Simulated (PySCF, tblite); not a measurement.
# H12SSeSi5: geometry, infrared bands and NMR shifts

What infrared bands and NMR shifts should H12SSeSi5 (`[SiH3]S[Si]([SiH3])([SiH3])[Se][SiH3]`) show?

The runs use tblite 0.8.0 and PySCF 2.14.0, with density-fitted response routines of our own; the level of theory stands in each step. All values are computed, except where a source is named. Atoms count from 0, in the outputs and in this text.

### 1 The starting structure

19 atoms, charge 0, multiplicity 1; geometry from: force field or distance geometry start.

Bonds of the start (Å): Si0–S1 2.13, S1–Si2 2.15, Si2–Si3 2.25, Si2–Si4 2.23, Si2–Se5 2.26, Se5–Si6 2.30, Si0–H7 1.48, Si0–H8 1.47, Si0–H9 1.47, Si3–H10 1.50, Si3–H11 1.45, Si3–H12 1.45, Si4–H13 1.49, Si4–H14 1.49, Si4–H15 1.46, Si6–H16 1.49, Si6–H17 1.48, Si6–H18 1.48.

### 2 Geometry optimisation with GFN2-xTB

Job settings and geometry (Å):

```
{"job": {"kind": "relax", "xc": "GFN2-xTB", "basis": "xTB"}, "charge": 0, "multiplicity": 1}
Si    -1.561800     2.244300     0.611100
S     -0.421700     0.756200     1.627500
Si    -0.000600    -0.774100     0.179700
Si    -1.892900    -1.075900    -1.008200
Si     0.430200    -2.746600     1.129400
Se     1.672500    -0.032400    -1.140200
Si     2.949000     1.530200    -0.045900
H     -0.671500     3.111500    -0.192700
H     -2.383100     3.044800     1.532500
H     -2.422500     1.528500    -0.348300
H     -2.214600    -2.534600    -1.103200
H     -3.011800    -0.427300    -0.351100
H     -1.606400    -0.598500    -2.345100
H      0.404600    -3.743400     0.028200
H     -0.709600    -3.075600     2.023000
H      1.671900    -2.768700     1.889100
H      3.744700     2.320500    -1.021700
H      3.877800     0.773800     0.815100
H      2.136000     2.476600     0.743800
```

Launch:

```bash
OMP_NUM_THREADS=1 python probes_run.py task.json out
```

One launch serves the whole session: the jobs run in the order shown.

Log:

```text
step      E/eV     max force
  0    -578.44625    1.608
  1    -578.57230    0.948
  2    -578.69412    0.534
  3    -578.72993    0.433
  4    -578.79397    0.452
  5    -578.81979    0.376
  6    -578.84573    0.486
  7    -578.87187    0.489
  8    -578.90234    0.356
  9    -578.92773    0.356
 10    -578.94566    0.326
 11    -578.95667    0.315
 12    -578.96549    0.236
 13    -578.97501    0.214
 14    -578.98514    0.313
 15    -578.99604    0.351
 16    -579.00675    0.251
 17    -579.01413    0.167
 18    -579.01806    0.150
 19    -579.02047    0.127
 20    -579.02300    0.156
 21    -579.02720    0.230
 22    -579.03417    0.265
 23    -579.04399    0.258
 24    -579.05444    0.285
 25    -579.06300    0.249
 26    -579.06924    0.175
 27    -579.07390    0.172
 28    -579.07806    0.206
 29    -579.08256    0.212
 30    -579.08810    0.237
 31    -579.09425    0.173
 32    -579.09914    0.129
 33    -579.10189    0.100
 34    -579.10332    0.103
 35    -579.10472    0.100
 36    -579.10691    0.140
 37    -579.10977    0.152
 38    -579.11243    0.115
 39    -579.11427    0.109
 40    -579.11565    0.084
 41    -579.11688    0.086
 42    -579.11814    0.079
 43    -579.11956    0.116
 44    -579.12129    0.122
 45    -579.12353    0.107
 46    -579.12587    0.107
 47    -579.12768    0.090
 48    -579.12898    0.082
 49    -579.13020    0.097
 50    -579.13178    0.104
 51    -579.13387    0.137
 52    -579.13611    0.144
 53    -579.13792    0.104
 54    -579.13915    0.077
 55    -579.14013    0.105
 56    -579.14127    0.101
 57    -579.14256    0.105
 58    -579.14384    0.099
 59    -579.14501    0.089
 60    -579.14623    0.132
 61    -579.14782    0.147
 62    -579.14991    0.130
 63    -579.15190    0.105
 64    -579.15310    0.052
 65    -579.15365    0.045
 66    -579.15403    0.047
 67    -579.15459    0.054
 68    -579.15549    0.067
 69    -579.15656    0.068
 70    -579.15731    0.067
 71    -579.15765    0.040
 72    -579.15787    0.039
 73    -579.15823    0.062
 74    -579.15900    0.087
 75    -579.16009    0.094
 76    -579.16114    0.066
 77    -579.16171    0.050
 78    -579.16196    0.034
 79    -579.16215    0.032
 80    -579.16240    0.034
 81    -579.16264    0.034
 82    -579.16286    0.042
 83    -579.16309    0.045
 84    -579.16339    0.051
 85    -579.16370    0.048
 86    -579.16391    0.027
 87    -579.16401    0.023
 88    -579.16407    0.024
 89    -579.16418    0.024
 90    -579.16434    0.032
 91    -579.16453    0.030
 92    -579.16466    0.021
 93    -579.16471    0.013
 94    -579.16474    0.013
 95    -579.16480    0.019
 96    -579.16489    0.032
 97    -579.16501    0.037
 98    -579.16510    0.025
 99    -579.16515    0.015
100    -579.16519    0.015
101    -579.16524    0.021
102    -579.16534    0.032
103    -579.16551    0.042
104    -579.16571    0.038
105    -579.16587    0.027
106    -579.16596    0.017
107    -579.16602    0.018
108    -579.16611    0.022
109    -579.16624    0.032
110    -579.16639    0.033
111    -579.16652    0.023
112    -579.16659    0.014
113    -579.16663    0.011
114    -579.16666    0.011
115    -579.16669    0.013
116    -579.16674    0.016
117    -579.16682    0.022
118    -579.16693    0.032
119    -579.16704    0.035
120    -579.16710    0.024
121    -579.16713    0.012
122    -579.16716    0.012
123    -579.16719    0.015
124    -579.16724    0.025
125    -579.16728    0.025
126    -579.16733    0.017
127    -579.16737    0.018
128    -579.16742    0.019
129    -579.16747    0.019
130    -579.16751    0.014
131    -579.16754    0.015
132    -579.16757    0.015
133    -579.16762    0.020
134    -579.16770    0.026
135    -579.16781    0.025
136    -579.16791    0.024
137    -579.16799    0.021
138    -579.16805    0.021
139    -579.16811    0.021
140    -579.16817    0.017
141    -579.16823    0.021
142    -579.16831    0.025
143    -579.16837    0.025
144    -579.16847    0.023
145    -579.16855    0.021
146    -579.16862    0.016
147    -579.16867    0.016
148    -579.16871    0.020
149    -579.16877    0.021
150    -579.16884    0.024
151    -579.16894    0.025
152    -579.16905    0.028
153    -579.16915    0.035
154    -579.16925    0.031
155    -579.16935    0.021
156    -579.16946    0.024
157    -579.16955    0.026
158    -579.16964    0.028
159    -579.16972    0.025
160    -579.16979    0.021
161    -579.16984    0.017
162    -579.16988    0.013
163    -579.16991    0.015
164    -579.16993    0.017
165    -579.16995    0.016
166    -579.16997    0.014
167    -579.16999    0.010
168    -579.17000    0.010
169    -579.17003    0.012
170    -579.17005    0.011
171    -579.17007    0.013
172    -579.17009    0.014
173    -579.17012    0.012
174    -579.17014    0.015
175    -579.17017    0.017
176    -579.17019    0.013
177    -579.17020    0.012
178    -579.17022    0.010
```

Relaxation path: (not every step is listed)

```
step  energy from step 0 (eV)  largest force (eV/Å)
   0                   0.0000                1.6076
   1                  -0.1261                0.9477
   2                  -0.2479                0.5338
   3                  -0.2837                0.4325
   4                  -0.3477                0.4517
   5                  -0.3735                0.3758
   6                  -0.3995                0.4858
   7                  -0.4256                0.4885
   8                  -0.4561                0.3558
  24                  -0.6082                0.2846
  40                  -0.6694                0.0842
  56                  -0.6950                0.1010
  72                  -0.7116                0.0393
  88                  -0.7178                0.0243
 104                  -0.7195                0.0378
 120                  -0.7209                0.0238
 136                  -0.7217                0.0238
 152                  -0.7228                0.0278
 168                  -0.7237                0.0105
 173                  -0.7239                0.0119
 174                  -0.7239                0.0153
 175                  -0.7239                0.0171
 176                  -0.7239                0.0134
 177                  -0.7240                0.0121
 178                  -0.7240                0.0098
```

Distances of close pairs at the start and the end, largest changes first:

```
   bond  before (Å)  after (Å)  change (Å)
Si2–Se5       2.256      2.382      +0.126
Si2–Si4       2.231      2.352      +0.121
Si2–Si3       2.255      2.357      +0.102
 S1–Si2       2.148      2.204      +0.056
Si3–H10       1.497      1.463      -0.033
Si6–H16       1.487      1.455      -0.032
Se5–Si6       2.295      2.268      -0.027
 Si0–H7       1.480      1.456      -0.024
```

The final coordinates are the input of the step that follows.

### 3 Infrared spectrum with GFN2-xTB

Job settings and geometry (Å):

```
{"job": {"kind": "ir", "xc": "GFN2-xTB", "basis": "xTB"}, "charge": 0, "multiplicity": 1}
Si    -1.478027     2.465019     0.543306
S     -0.893048     0.707683     1.612007
Si    -0.324284    -0.785702     0.093500
Si    -2.141040    -1.169699    -1.357746
Si     0.771168    -2.419511     1.383094
Se     1.285926     0.221660    -1.344039
Si     2.829447     1.085982     0.075789
H     -0.337616     2.929538    -0.233167
H     -1.829438     3.376446     1.616981
H     -2.603055     2.099334    -0.309070
H     -2.016062    -2.525320    -1.894566
H     -3.401571    -1.089399    -0.614482
H     -2.212409    -0.226420    -2.475403
H      1.357024    -3.412717     0.479672
H     -0.203267    -3.096311     2.237296
H      1.848125    -1.897898     2.229337
H      3.481932     2.129423    -0.699910
H      3.736064     0.005115     0.445803
H      2.120329     1.612027     1.234464
```

Log:

```text
mode    cm-1     km/mol
  1      10.1      0.50
  2      24.0      2.29
  3      38.7      1.04
  4      48.3      0.36
  5      61.4      0.42
  6      64.4      0.61
  7      73.3      0.71
  8      83.5      1.04
  9      86.9      0.70
 10      90.7      3.10
 11      96.6      4.15
 12     126.4     10.41
 13     145.0      6.79
 14     236.2     41.53
 15     340.8     61.31
 16     367.0     20.19
 17     394.3      1.77
 18     410.2     54.20
 19     424.8      2.38
 20     447.1      1.89
 21     471.7     12.40
 22     486.0      2.59
 23     508.8     63.45
 24     527.4     53.86
 25     536.3     55.31
 26     540.1      7.39
 27     564.2     53.82
 28     720.8    693.04
 29     742.0    549.55
 30     751.8    150.02
 31     755.1    664.71
 32     766.2    253.04
 33     771.4     50.76
 34     775.6     57.70
 35     778.6    260.88
 36     780.4    256.00
 37     784.2    353.13
 38     794.8    124.38
 39     799.1    173.39
 40    2233.8     97.84
 41    2238.5    139.04
 42    2243.5    114.94
 43    2248.8     85.92
 44    2258.1    400.81
 45    2268.8    296.76
 46    2296.6    299.56
 47    2301.6    126.75
 48    2314.1    214.40
 49    2324.6    123.70
 50    2333.8    259.64
 51    2369.2    213.70
```

The strongest bands and the atoms that carry them (share of the mass-weighted mode):

```
cm⁻¹  km/mol                                   atoms
 721   693.0  H11 16 %, H12 16 %, H10 15 %, H13 14 %
 742   549.5    H8 13 %, H16 12 %, H18 11 %, H9 11 %
 755   664.7    H9 22 %, H8 19 %, H16 16 %, H18 14 %
 779   260.9               H7 39 %, H8 22 %, H9 12 %
 784   353.1    H7 19 %, H9 18 %, H13 17 %, H14 16 %
2258   400.8                                H10 82 %
2269   296.8                                H14 93 %
2297   299.6                                H17 91 %
```

### 4 Nuclear shieldings: PBE0/pcSseg-1

The job, as its differences from that of step 3:

```diff
@@ -1,2 +1,2 @@
-{"job": {"kind": "ir", "xc": "GFN2-xTB", "basis": "xTB"}, "charge": 0, "multiplicity": 1}
+{"job": {"kind": "nmr", "xc": "PBE0", "basis": "pcSseg-1"}, "charge": 0, "multiplicity": 1}
 Si    -1.478027     2.465019     0.543306
```

Method: GIAO PBE0/pcSseg-1 NMR shielding, non-relativistic, gas phase.

Log:

```text
coarse grid: 75376 points
cycle   1  E = -4253.0979307692  dE = -9.826e-01  |g| = 7.094e-01  |ddm| = 4.156e+00
cycle   2  E = -4253.0930612311  dE =  4.870e-03  |g| = 4.704e-01  |ddm| = 1.044e+00
cycle   3  E = -4253.1312729838  dE = -3.821e-02  |g| = 1.738e-01  |ddm| = 8.519e-01
cycle   4  E = -4253.1405363969  dE = -9.263e-03  |g| = 3.602e-02  |ddm| = 3.008e-01
cycle   5  E = -4253.1408433115  dE = -3.069e-04  |g| = 8.110e-03  |ddm| = 5.765e-02
cycle   6  E = -4253.1408637863  dE = -2.047e-05  |g| = 1.849e-03  |ddm| = 1.418e-02
cycle   7  E = -4253.1408647043  dE = -9.180e-07  |g| = 6.474e-04  |ddm| = 4.166e-03
final grid: 148920 points
cycle   8  E = -4253.1409566590  dE =  5.199e-08  |g| = 9.245e-04  |ddm| = 3.402e-03
cycle   9  E = -4253.1409563752  dE =  2.838e-07  |g| = 1.379e-03  |ddm| = 3.867e-03
cycle  10  E = -4253.1409569344  dE = -5.592e-07  |g| = 6.418e-05  |ddm| = 2.211e-03
cycle  11  E = -4253.1409569356  dE = -1.172e-09  |g| = 8.475e-06  |ddm| = 1.004e-04
cycle  12  E = -4253.1409569356  dE = -1.819e-11  |g| = 4.723e-06  |ddm| = 2.010e-05
converged SCF energy = -4253.1409569356

GIAO shielding tensors (ppm)
atom      isotropic    diamagn.    paramagn.     s11        s22        s33       span
  0 Si     413.841     880.970    -467.129    383.244    406.416    451.863     68.619
  1 S      762.164    1062.374    -300.210    693.060    766.443    826.989    133.929
  2 Si     339.008     881.364    -542.355    265.119    367.280    384.626    119.506
  3 Si     443.933     880.576    -436.644    401.315    452.782    477.700     76.385
  4 Si     448.956     880.433    -431.477    424.342    443.676    478.850     54.508
  5 Se    2263.425    3006.381    -742.957   2033.964   2243.307   2513.004    479.039
  6 Si     420.835     880.931    -460.096    390.549    415.145    456.811     66.263
  7 H       26.884      30.910      -4.026     21.597     28.349     30.705      9.108
  8 H       27.217      29.363      -2.146     23.040     24.420     34.192     11.152
  9 H       27.141      30.286      -3.146     22.555     25.888     32.979     10.424
 10 H       27.864      29.179      -1.315     24.073     25.619     33.899      9.826
 11 H       27.750      29.318      -1.568     23.900     25.886     33.464      9.564
 12 H       27.647      29.746      -2.098     24.060     26.573     32.309      8.250
 13 H       27.974      29.226      -1.253     24.239     25.866     33.816      9.578
 14 H       27.943      29.037      -1.093     23.899     25.642     34.289     10.391
 15 H       27.718      29.624      -1.906     23.807     27.083     32.264      8.457
 16 H       27.280      29.333      -2.053     22.721     24.548     34.571     11.850
 17 H       27.043      29.662      -2.619     22.160     24.771     34.198     12.038
 18 H       26.758      30.761      -4.003     21.678     27.764     30.832      9.154
```

It took 2.6 min on 1 thread of Arm Neoverse N1, shared host; peak memory 1.2 GiB.

The references, computed at this level on geometries of the same kind, shield at (ppm): 1H TMS 31.72, 29Si TMS 349.2, 77Se Me2Se 1758, 33S CS2 504. Their shielding less the atom's gives the shift. The references are single molecules in the gas phase. Atoms listed in one row are averaged.

```
                       atoms                         environment  σ (ppm)  δ (ppm)
               H16, H17, H18  hydrogen on a silicon bonded to Se    27.03     4.69
                  H7, H8, H9   hydrogen on a silicon bonded to S    27.08     4.64
H10, H11, H12, H13, H14, H15  hydrogen on a silicon bonded to Si    27.82     3.90
                         Si2       silicon bonded to S, Se, 2 Si    339.0     10.1
                         Si0            silicon bonded to S, 3 H    413.8    -64.7
                         Si6           silicon bonded to Se, 3 H    420.8    -71.7
                    Si3, Si4           silicon bonded to Si, 3 H    446.4    -97.3
                          S1               sulfur bonded to 2 Si      762     -258
                         Se5             selenium bonded to 2 Si     2263     -505
```

The run also stored atomic charges by several schemes (e):

```
   atoms  Mulliken    IAO  Hirshfeld  ESP fit
     Si0      0.49   0.56       0.29     0.43
      S1     -0.50  -0.43      -0.18    -0.37
     Si2      0.04   0.26       0.16     0.12
Si3, Si4      0.32   0.32       0.22     0.27
     Se5     -0.57  -0.36      -0.15    -0.31
     Si6      0.50   0.49       0.27     0.36
```

Mayer bond orders: Si0–S1 0.92, S1–Si2 0.95, Si2–Si3 0.83, Si2–Si4 0.86, Si2–Se5 0.90, Se5–Si6 0.91.

Orbitals, density, ELF and potential are computed afterwards from the orbital file.

Frontier orbitals at PBE0/pcSseg-1, with the share of their density that lies nearest to each atom:

```
orbital  energy (eV)                                      lies on
   HOMO        -6.81                             Se5 72 %; S1 6 %
   LUMO        -1.20  Si2 30 %; Se5 11 %; Si3, Si4 about 9 % each
```

ELF in a plane through or near 4 of the atoms.

Ten even steps from ' ' (0.00) to '@' (1.00):
```
                                                        
                                                        
                                                        
                          ==%%##==..                    
                        ..@@@@@@@@++......              
              ::==++::    %%@@@@@@==++@@@@@@++          
            ::**@@@@%%    ..%%@@++::%%@@@@@@%%..        
          ..--**%%@@%%..      ::::--%%@@@@@@##          
      --##%%##==--**--      ....      ....              
      ##@@@@@@##--......::======::..                    
      ++@@@@@@**..    ::==..::..++**----**####==        
        ::--..        --++..==--**@@++##@@@@@@@@==      
                ..::--**@@%%--==%%%%==##@@@@@@@@++      
                ..------**%%**==----::==##%%%%**..      
                --@@@@@@**--..      ..........          
              ..%%@@@@@@%%--                            
              ..##@@@@@@##..                            
                ..**##++..                              
                                                        
                                                        
```
The map spans 12.5 Å across and 11.9 Å up, centred on the molecule. Atoms in the plane (x, y in Å): Si2 (0.3, -0.8), H7 (0.6, 2.9), H11 (3.4, -1.3), H13 (-1.6, -3.3).

log10 of the density (e/Å³) in the same plane.

Ten even steps from '0' (-4.0) to '9' (2.1):
```
0000000000000000000000000000
0000000000000000000000000000
0000000000001122222100000000
0000001111112344433221000000
0000112222223455544332210000
0001223444333466655544321000
0002234555543455555654321000
0012345566543445555554321000
0013445555544444444443221000
0123455554445555544333321000
0013444444445576555454432100
0012333333455697655566543100
0001122334555665555566543100
0000112345555554444555432100
0000012345665543333433321000
0000012345665432222222110000
0000001234554321111111000000
0000001123333211000000000000
0000000011111100000000000000
0000000000000000000000000000
```
The map spans 12.5 Å across and 11.9 Å up, centred on the molecule. Atoms in the plane (x, y in Å): Si2 (0.3, -0.8), H7 (0.6, 2.9), H11 (3.4, -1.3), H13 (-1.6, -3.3).

On the surface of density 0.002 e/bohr³ the electrostatic potential runs from -0.82 V near S1 to 1.31 V near Si6.

### 5 What came out

| quantity | value |
| --- | --- |
| strongest single infrared mode (GFN2-xTB) | 721 cm⁻¹, 693 km/mol |
| zero-point energy (GFN2-xTB) | 62.7 kcal/mol |
| 1H shifts against TMS (PBE0/pcSseg-1, means over atoms taken as alike) | 4.69, 4.64, 3.90 ppm |
| 29Si shifts against TMS (PBE0/pcSseg-1, means over atoms taken as alike) | 10.1, -64.7, -71.7, -97.3 ppm |
| 33S shifts against CS2 (PBE0/pcSseg-1) | -258 ppm |
| 77Se shifts against Me2Se (PBE0/pcSseg-1) | -505 ppm |
| surface potential, least and greatest | -0.82 V and 1.31 V |

What this shows: The optimisation took 178 steps and gained 0.724 eV; among the close pairs (by a distance rule), Si2–Se5 changed most, from 2.256 to 2.382 Å. No mode is imaginary among the 51: a minimum at this level. The strongest single mode, at 721 cm⁻¹, has its largest shares on H11, H12, H10 and H13 (the list is cut at 4 atoms). Unscaled tight-binding wavenumbers are off by several per cent, some by more. Its intensities can rank the bands wrongly. At PBE0/pcSseg-1: The widest tensor belongs to Se5: span 479 ppm, with a paramagnetic part of -743 ppm. By nearest atom (PBE0/pcSseg-1), the HOMO sits on Se5 72 %; S1 6 % and the LUMO on Si2 30 %; Se5 11 %. Spin-orbit coupling is left out, which matters for shieldings and couplings at and beside the heavy atoms.
